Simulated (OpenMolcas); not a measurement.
# TiOF2 (SMILES [O]=[Ti]([F])[F]): a chain of runs

Wanted: the energy (singlet TiOF2, HF/STO-3G), then the energy (singlet TiOF2, CASSCF(2,2)/STO-3G), then the energy (singlet TiOF2, CASPT2(2,2)/STO-3G), then a single-point energy (triplet TiOF2, CASPT2(2,2)/STO-3G) of F2OTi. 

Program for the calculation: OpenMolcas 26.06.

**1. Starting point**

TiOF2 has 4 atoms, charge 0, and is taken as a singlet. SMILES: `[O]=[Ti]([F])[F]`. The shape comes from GFN2-xTB, which is rough for such elements, and wasn't checked as a minimum.

Bond lengths: O1–Ti2 1.596 Å, Ti2–F3 1.722 Å, Ti2–F4 1.721 Å. Angles: O1–Ti2–F3 111.7°, O1–Ti2–F4 111.8°, F3–Ti2–F4 113.6°.

**2. The energy at HF/STO-3G (RICD fitting) (run 1)**

The input, step1.inp:

```
* F2OTi Hartree-Fock

&GATEWAY
  Coord
  4
  angstrom
  O        0.126060       0.507440       1.465250
  Ti      -0.303530      -0.166110       0.083020
  F        0.833410      -1.354510      -0.428040
  F       -0.655940       1.013190      -1.120230
  Basis=STO-3G
  Group=NoSym
  RICD

&SEWARD

&SCF
  PrOrbitals=0
```

Launch:

```bash
$ export MOLCAS_MEM=1860
$ pymolcas step1.inp > step1.log
```

The log of the run, shortened:

```text
--- Start Module: gateway ---
[...]
--- Stop Module: gateway /rc=_RC_ALL_IS_WELL_ ---
--- Start Module: seward ---
[...]
      Basis functions           33
--- Stop Module: seward /rc=_RC_ALL_IS_WELL_ ---
--- Start Module: scf ---
[...]
       Convergence after  14 Iterations
[...]
::    Total SCF energy                              -1109.9175773169
[...]
      Total spin, S                                     0.0000000000
[...]
      Total electronic charge=   48.000000
      Total            charge=   -0.000000
[...]
      Dipole Moment (debye):
      Origin of the operator (angstrom)=   -0.0899   -0.0621   -0.0196
                   X= -3.3104E+00               Y= -2.4811E+00               Z= -1.3884E+00           Total=  4.3637E+00
      Quadrupole Moment (debye*angstrom):
[...]
--- Stop Module: scf /rc=_RC_ALL_IS_WELL_ ---
[...]
```

Wall time 1.5 s (1 thread of Arm Neoverse V2, shared host); peak memory 0.08 GiB.

**3. A single-point energy at CASSCF(2,2)/STO-3G (RICD fitting) (run 2)**

The input, step2.input:

```
&GATEWAY
 Coord
 4
 angstrom
 O        0.126060       0.507440       1.465250
 Ti      -0.303530      -0.166110       0.083020
 F        0.833410      -1.354510      -0.428040
 F       -0.655940       1.013190      -1.120230
 Basis = STO-3G
 Group = NoSym
 RICD

&SEWARD

&RASSCF
 FileOrb = $CurrDir/step1.ScfOrb
 Spin = 1
 Nactel = 2 0 0
 Inactive = 23
 Ras2 = 2
 OrbListing = Nothing
 OrbAppear = Compact
```

Launch:

```bash
$ export MOLCAS_MEM=1860
$ pymolcas step2.input > step2.log
```

The log of the run, shortened:

```text
--- Start Module: gateway ---
[...]
--- Stop Module: gateway /rc=_RC_ALL_IS_WELL_ ---
--- Start Module: seward ---
[...]
      Basis functions           33
--- Stop Module: seward /rc=_RC_ALL_IS_WELL_ ---
--- Start Module: rasscf ---
[...]
      Number of active orbitals                  2
[...]
      Spin quantum number                      0.0
[...]
      Active orbitals                            2
[...]
      Number of CSFs                             3
[...]
      Number of root(s) required                 1
[...]
      Convergence after 57 iterations
[...]
      printout of CI-coefficients larger than  0.05 for root  1
      energy=   -1109.945742
      conf/sym  11     Coeff  Weight
             1  20   0.98301 0.96630
             3  02  -0.18356 0.03370
      Natural orbitals and occupation numbers for root  1
      sym 1:   1.932609   0.067391
      ************************************************************************************************************************
      *                                                    Final results                                                     *
[...]
::    RASSCF root number  1 Total energy:  -1109.94574207
[...]
      Total electronic charge=   48.000000
      Total            charge=   -0.000000
[...]
      Dipole Moment (debye):
      Origin of the operator (angstrom)=   -0.0899   -0.0621   -0.0196
                   X= -3.1641E+00               Y= -2.3049E+00               Z= -1.1001E+00           Total=  4.0662E+00
      Quadrupole Moment (debye*angstrom):
[...]
--- Stop Module: rasscf /rc=_RC_ALL_IS_WELL_ ---
[...]
```

Wall time 2.6 s (1 thread of Arm Neoverse V2, shared host); peak memory 0.083 GiB.

Run 3 isn't shown in full; the table further down has it.

**4. The triplet: the energy at CASPT2(2,2)/STO-3G (RICD fitting, ipea shift 0.25 Eh, pt2 variant SS) (run 4)**

The input, step4.inp:

```
&GATEWAY
 Coord
 4
 angstrom
 O        0.126060       0.507440       1.465250
 Ti      -0.303530      -0.166110       0.083020
 F        0.833410      -1.354510      -0.428040
 F       -0.655940       1.013190      -1.120230
 Basis=STO-3G
 Group=NoSym
 RICD

&SEWARD

&RASSCF
 FileOrb=$CurrDir/step2.RasOrb
 Spin=3
 Nactel=2 0 0
 Inactive=23
 Ras2=2
 OrbListing=Nothing
 OrbAppear=Compact

&CASPT2
 Imaginary=0.2
```

Launch:

```bash
$ export MOLCAS_MEM=1860
$ pymolcas step4.inp > step4.log
```

The log of the run:

```text
--- Start Module: gateway ---

                                              &GATEWAY

                       available to each process: 1.9 GB of memory, 1 thread

++    Symmetry information:
      ---------------------

                    Character Table for C1

                             E
                    a        1  x, y, xy, Rz, z, xz, Ry, yz, Rx, I
--

++    Basis set information:
      ----------------------

      Basis set label: O.STO-3G.........

      Electronic valence basis set:
      ------------------
      Associated Effective Charge   8.000000 au
      Associated Actual Charge      8.000000 au
      Nuclear Model: Point charge

      Shell  nPrim  nBasis  Cartesian Spherical Contaminant
         s       6       2        X
         p       3       1        X

      Basis set label: TI.STO-3G.........

      Electronic valence basis set:
      ------------------
      Associated Effective Charge  22.000000 au
      Associated Actual Charge     22.000000 au
      Nuclear Model: Point charge

      Shell  nPrim  nBasis  Cartesian Spherical Contaminant
         s      12       4        X
         p       9       3        X
         d       3       1                 X

      Basis set label: F.STO-3G.........

      Electronic valence basis set:
      ------------------
      Associated Effective Charge   9.000000 au
      Associated Actual Charge      9.000000 au
      Nuclear Model: Point charge

      Shell  nPrim  nBasis  Cartesian Spherical Contaminant
         s       6       2        X
         p       3       1        X
--

++    Molecular structure info:
      -------------------------

                    ************************************************
                    **** Cartesian Coordinates / bohr, angstrom ****
                    ************************************************

     Center  Label                x              y              z                     x              y              z
        1      O1               0.238219       0.958923       2.768921              0.126060       0.507440       1.465250
        2      TI2             -0.573589      -0.313902       0.156885             -0.303530      -0.166110       0.083020
        3      F3               1.574917      -2.559653      -0.808878              0.833410      -1.354510      -0.428040
        4      F4              -1.239547       1.914652      -2.116928             -0.655940       1.013190      -1.120230

                    ***************************************
                    *    InterNuclear Distances / bohr    *
                    ***************************************

               1 O1            2 TI2           3 F3            4 F4
    1 O1       0.000000
    2 TI2      3.016927        0.000000
    3 F3       5.193052        3.254561        0.000000
    4 F4       5.193143        3.252719        5.445328        0.000000

                    *******************************************
                    *    InterNuclear Distances / angstrom    *
                    *******************************************

               1 O1            2 TI2           3 F3            4 F4
    1 O1       0.000000
    2 TI2      1.596489        0.000000
    3 F3       2.748045        1.722240        0.000000
    4 F4       2.748093        1.721265        2.881544        0.000000
--

            Nuclear Potential Energy            222.65161202 au

--- Stop Module: gateway /rc=_RC_ALL_IS_WELL_ ---

--- Start Module: seward ---

                                              &SEWARD

                       available to each process: 1.9 GB of memory, 1 thread

               SEWARD will generate:
                  Multipole Moment integrals up to order  2
                  Kinetic Energy integrals
                  Nuclear Attraction integrals (point charge)
                  One-Electron Hamiltonian integrals
                  Velocity integrals
                  Orbital angular momentum around ( -0.1699  -0.1174  -0.0370 )
                  Velocity quadrupole around ( -0.1699  -0.1174  -0.0370 )
                  RI decomposed two-electron repulsion integrals stored Cholesky style
                   - acCD auxiliary basis
                   - CD Threshold:   1.00E-04

                   Integrals are discarded if absolute value <: 1.00E-14
                   Integral cutoff threshold is set to       <: 1.00E-16

            Nuclear Potential Energy            222.65161202 au

      Basis set specifications :
      Symmetry species         a
      Basis functions           33

--- Stop Module: seward /rc=_RC_ALL_IS_WELL_ ---

--- Start Module: rasscf ---

                                              &RASSCF

                       available to each process: 1.9 GB of memory, 1 thread

      Header of the ONEINT file:
      --------------------------

      OrdInt status: non-squared

      Cartesian coordinates in angstrom:
      -----------------------------------------------------
      No.  Label        X            Y            Z
      -----------------------------------------------------
       1   O1         0.12606000   0.50744000   1.46525000
       2   TI2       -0.30353000  -0.16611000   0.08302000
       3   F3         0.83341000  -1.35451000  -0.42804000
       4   F4        -0.65594000   1.01319000  -1.12023000
      -----------------------------------------------------
      Nuclear repulsion energy =  222.65161202

++    Wave function specifications:
      -----------------------------

      Number of closed shell electrons          46
      Number of electrons in active shells       2
      Max number of holes in RAS1 space          0
      Max nr of electrons in RAS3 space          0
      Number of inactive orbitals               23
      Number of active orbitals                  2
      Number of secondary orbitals               8
      Spin quantum number                      1.0
      State symmetry                             1
--

++    Orbital specifications:
      -----------------------

      Symmetry species                           1
                                                 a
      Frozen orbitals                            0
      Inactive orbitals                         23
      Active orbitals                            2
      RAS1 orbitals                              0
      RAS2 orbitals                              2
      RAS3 orbitals                              0
      Secondary orbitals                         8
      Deleted orbitals                           0
      Number of basis functions                 33
--

++    CI expansion specifications:
      ----------------------------

      Number of CSFs                             1
      Number of determinants                     1
      Number of root(s) required                 1
      Root chosen for geometry opt.              1
      CI root used                               1

      highest root included in the CI            1
      max. size of the explicit Hamiltonian      1
--

++    Optimization specifications:
      ----------------------------

      RASSCF algorithm: LK RI/DF
      Maximum number of macro iterations       200
      Maximum number of SX iterations          100
      Threshold for RASSCF energy            1.000E-08
      Threshold for max MO rotation          1.000E-01
      Threshold for max BLB element          1.000E-04
      Level shift parameter                  5.000E-01
      Make Quasi-Newton update
--

      The MO-coefficients are taken from the file:
      step2.RasOrb
      Title: RASSCF average (pseudo-natural) orbitals

      Total molecular charge    0.00

      ************************************************************************************************************************
      *                                            Wave function control section                                             *
      ************************************************************************************************************************

                                         RASSCF iterations: Energy and convergence statistics
                                         ----------------------------------------------------

          iter iter root      energy       change     param      element    value   shift minimum  type update hh:mm:ss
 Nr of preliminary CI iterations:   1
      Total energies have been shifted. Add                -1000.00 au
        1   1    6    1  -109.67984458    0.00E+00  -5.80E-02   23  30 1 -9.23E-02*  0.55   0.00    SX    NO    0:00:00
        2   1    6    1  -109.69777370   -1.79E-02* -5.57E-02   25  28 1 -3.94E-02*  0.56   0.00    SX    NO    0:00:00
        3   1    5    1  -109.70466087   -6.89E-03* -4.89E-02   25  28 1 -3.49E-02*  0.55   0.00    SX    NO    0:00:00
        4   1    5    1  -109.70972636   -5.07E-03* -4.20E-02   25  28 1 -3.02E-02*  0.55   0.00    SX    NO    0:00:00
        5   1    5    1  -109.71389322   -4.17E-03* -2.24E-01*  25  28 1 -2.57E-02*  0.54   2.50    QN   YES    0:00:00
        6   1    6    1  -109.73364343   -1.98E-02*  2.30E-01*  25  26 1  3.62E-02*  0.48   1.88    QN   YES    0:00:00
        7   1    7    1  -109.74726877   -1.36E-02*  2.36E-01*  25  26 1  5.02E-02*  0.43   1.58    QN   YES    0:00:00
        8   1    7    1  -109.75918845   -1.19E-02*  2.71E-01*  25  28 1  6.23E-02*  0.37   1.61    QN   YES    0:00:00
        9   1    7    1  -109.77435689   -1.52E-02*  2.75E-01*  25  28 1  8.58E-02*  0.30   1.57    QN   YES    0:00:00
       10   1    8    1  -109.79417422   -1.98E-02*  2.40E-01*  25  28 1  9.77E-02*  0.24   1.71    QN   YES    0:00:00
       11   1    7    1  -109.81941269   -2.52E-02* -1.37E-01*  25  28 1  9.07E-02*  0.22   1.86    QN   YES    0:00:00
       12   1    7    1  -109.84661045   -2.72E-02* -1.55E-01*  25  28 1  6.01E-02*  0.22   1.83    QN   YES    0:00:00
       13   1    7    1  -109.86278497   -1.62E-02* -8.45E-02   25  28 1  2.40E-02*  0.23   1.66    LS   YES    0:00:00
       14   1    6    1  -109.86584088   -3.06E-03*  3.88E-02   25  31 1  1.11E-02*  0.23   1.25    QN   YES    0:00:00
       15   1    6    1  -109.86683798   -9.97E-04*  1.61E-02   25  31 1  6.54E-03*  0.23   1.43    LS   YES    0:00:00
       16   1    6    1  -109.86693798   -1.00E-04*  9.04E-03   25  31 1  4.65E-03*  0.23   1.04    QN   YES    0:00:00
       17   1    5    1  -109.86706034   -1.22E-04*  3.67E-03   25  31 1  1.88E-03*  0.23   1.41    LS   YES    0:00:00
       18   1    5    1  -109.86707171   -1.14E-05* -2.12E-03   12  28 1  1.85E-03*  0.23   1.01    QN   YES    0:00:00
       19   1    5    1  -109.86707918   -7.47E-06*  2.85E-04   17  27 1  4.73E-04*  0.23   1.15    QN   YES    0:00:00
       20   1    5    1  -109.86708016   -9.80E-07* -2.54E-04   17  27 1  1.85E-04*  0.23   1.36    QN   YES    0:00:00
       21   1    5    1  -109.86708036   -2.07E-07* -3.14E-04   22  24 1 -9.49E-05   0.23   1.26    QN   YES    0:00:00
       22   1    4    1  -109.86708042   -5.91E-08* -4.70E-04   22  24 1 -1.01E-04*  0.23   2.50    LS   YES    0:00:00
       23   1    5    1  -109.86708046   -4.06E-08*  5.12E-04   17  27 1 -1.31E-04*  0.23   0.98    QN   YES    0:00:00
       24   1    5    1  -109.86708060   -1.39E-07*  2.09E-02   17  27 1 -1.32E-04*  0.23   1.77    QN   YES    0:00:00
       25   1    5    1  -109.86707477    5.83E-06*  9.57E-04    9  26 1  2.21E-03*  0.23   0.24    SX   YES    0:00:00
       26   1    5    1  -109.86708878   -1.40E-05*  1.07E-03   12  28 1  1.01E-03*  0.23   2.12    LS   YES    0:00:00
       27   1    5    1  -109.86709429   -5.51E-06*  7.40E-03   22  24 1 -4.87E-04*  0.23   1.02    QN   YES    0:00:00
[... 160 lines of this table left out ...]
      188   1    6    1  -109.87159553   -3.27E-03*  1.99E-01*  20  26 1 -9.28E-03*  0.23   2.50    LS   YES    0:00:00
      189   1    6    1  -109.87490620   -3.31E-03*  4.17E-01*  20  26 1 -9.68E-03*  0.23   2.50    QN   YES    0:00:00
      190   1    6    1  -109.86832168    6.58E-03*  2.29E-01*  20  26 1 -8.88E-03*  0.23  -0.50    LS   YES    0:00:00
      191   1    6    1  -109.87159559   -3.27E-03*  1.99E-01*  20  26 1 -9.28E-03*  0.23   2.50    LS   YES    0:00:00
      192   1    6    1  -109.87490626   -3.31E-03*  4.17E-01*  20  26 1 -9.68E-03*  0.23   2.50    QN   YES    0:00:00
      193   1    6    1  -109.86832173    6.58E-03*  2.29E-01*  20  26 1 -8.88E-03*  0.23  -0.50    LS   YES    0:00:00
      194   1    6    1  -109.87159565   -3.27E-03*  1.99E-01*  20  26 1 -9.28E-03*  0.23   2.50    LS   YES    0:00:00
      195   1    6    1  -109.87490633   -3.31E-03*  4.17E-01*  20  26 1 -9.68E-03*  0.23   2.50    QN   YES    0:00:00
      196   1    6    1  -109.86832178    6.58E-03*  2.29E-01*  20  26 1 -8.88E-03*  0.23  -0.50    LS   YES    0:00:00
      197   1    6    1  -109.87159571   -3.27E-03*  1.99E-01*  20  26 1 -9.28E-03*  0.23   2.50    LS   YES    0:00:00
      198   1    6    1  -109.87490639   -3.31E-03*  4.17E-01*  20  26 1 -9.68E-03*  0.23   2.50    QN   YES    0:00:00
      199   1    6    1  -109.86832183    6.58E-03*  2.29E-01*  20  26 1 -8.88E-03*  0.23  -0.50    LS   YES    0:00:00
      200   1    6    1  -109.87159576   -3.27E-03*  1.99E-01*  20  26 1 -9.28E-03*  0.23   2.50    LS   YES    0:00:00
      No convergence after200 iterations
      201   1    6    1  -109.87490646   -3.31E-03*  1.99E-01*  20  26 1 -9.68E-03*  0.23   2.50    LS   YES    0:00:00

      ************************************************************************************************************************
                                                      Wave function printout:
                       occupation of active orbitals, and spin coupling of open shells (u,d: Spin up or down)
      ************************************************************************************************************************

      Note: transformation to natural orbitals
      has been made, which may change the order of the CSFs.

      printout of CI-coefficients larger than  0.05 for root  1
      energy=   -1109.874906
      conf/sym  11     Coeff  Weight
             1  uu   1.00000 1.00000

      Natural orbitals and occupation numbers for root  1
      sym 1:   1.000000   1.000000

      ************************************************************************************************************************
      *                                                    Final results                                                     *
      ************************************************************************************************************************

++    Final optimization conditions:
      ------------------------------

      Average CI energy                           -1109.87490646
      RASSCF energy for state  1                  -1109.87490646
      Super-CI energy                                -0.00054016
      RASSCF energy change                           -0.00331069
      Max change in MO coefficients               1.772E-01
      Max non-diagonal density matrix element     1.987E-01
      Maximum BLB matrix element                 -9.678E-03
      (orbital pair  20,  26 in symmetry   1)
      Norm of electronic gradient            3.547E-02
--

      Final state energy(ies):
      ------------------------

::    RASSCF root number  1 Total energy:  -1109.87490646
      Von Neumann Entropy (Root   1) =  1.00000

      Mulliken population analysis for root number:  1
      -----------------------------------------------

++    Molecular charges:
      ------------------

      Mulliken charges per centre
      ---------------------------

                O1      TI2     F3      F4
      Total    8.1866 21.3335  9.2403  9.2396

      N-E     -0.1866  0.6665 -0.2403 -0.2396

      Total electronic charge=   48.000000

      Total            charge=   -0.000000
--

      Expectation values of various properties for root number:  1
      -----------------------------------------------------------

++    Molecular properties:
      ---------------------

      Charge (e):
                      =   -0.0000
      Dipole Moment (debye):
      Origin of the operator (angstrom)=   -0.0899   -0.0621   -0.0196
                   X= -1.7895E-01               Y= -1.9197E-02               Z=  5.0452E-01           Total=  5.3566E-01
      Quadrupole Moment (debye*angstrom):
      Origin of the operator (angstrom)=   -0.0899   -0.0621   -0.0196
                  XX= -2.8732E+01              XY=  2.0912E+00              XZ= -3.4486E-03              YY= -3.0494E+01
                  YZ=  4.3892E-01              ZZ= -3.0345E+01
      In traceless form (debye*angstrom)
                  XX=  1.6874E+00              XY=  3.1369E+00              XZ= -5.1729E-03              YY= -9.5566E-01
                  YZ=  6.5838E-01              ZZ= -7.3174E-01
--

      Mulliken spin population analysis for root number:  1
      ---------------------------------------------------

++    Molecular charges:
      ------------------

      Mulliken spin population per centre
      ---------------------------

                O1      TI2     F3      F4
      Total    0.8929  1.0915  0.0081  0.0074

      Total electronic spin=    2.000000
--

      Average orbitals are written to the RASORB file
      Natural orbitals for root   1 are written to the RASORB.1 file
      Spin density orbitals for root   1 are written to the SPDORB.1 file

--- Stop Module: rasscf /rc=_RC_NOT_CONVERGED_ ---
--- Module rasscf spent 5 seconds ---

.#######################.
.# Convergence problem #.
.#######################.

    Timing: Wall=5.98 User=5.09 System=0.85
```

It took 6.3 s on 1 thread of Arm Neoverse V2, shared host; peak memory 0.083 GiB.

The run stopped without converging.

[end of part 1 of 2]
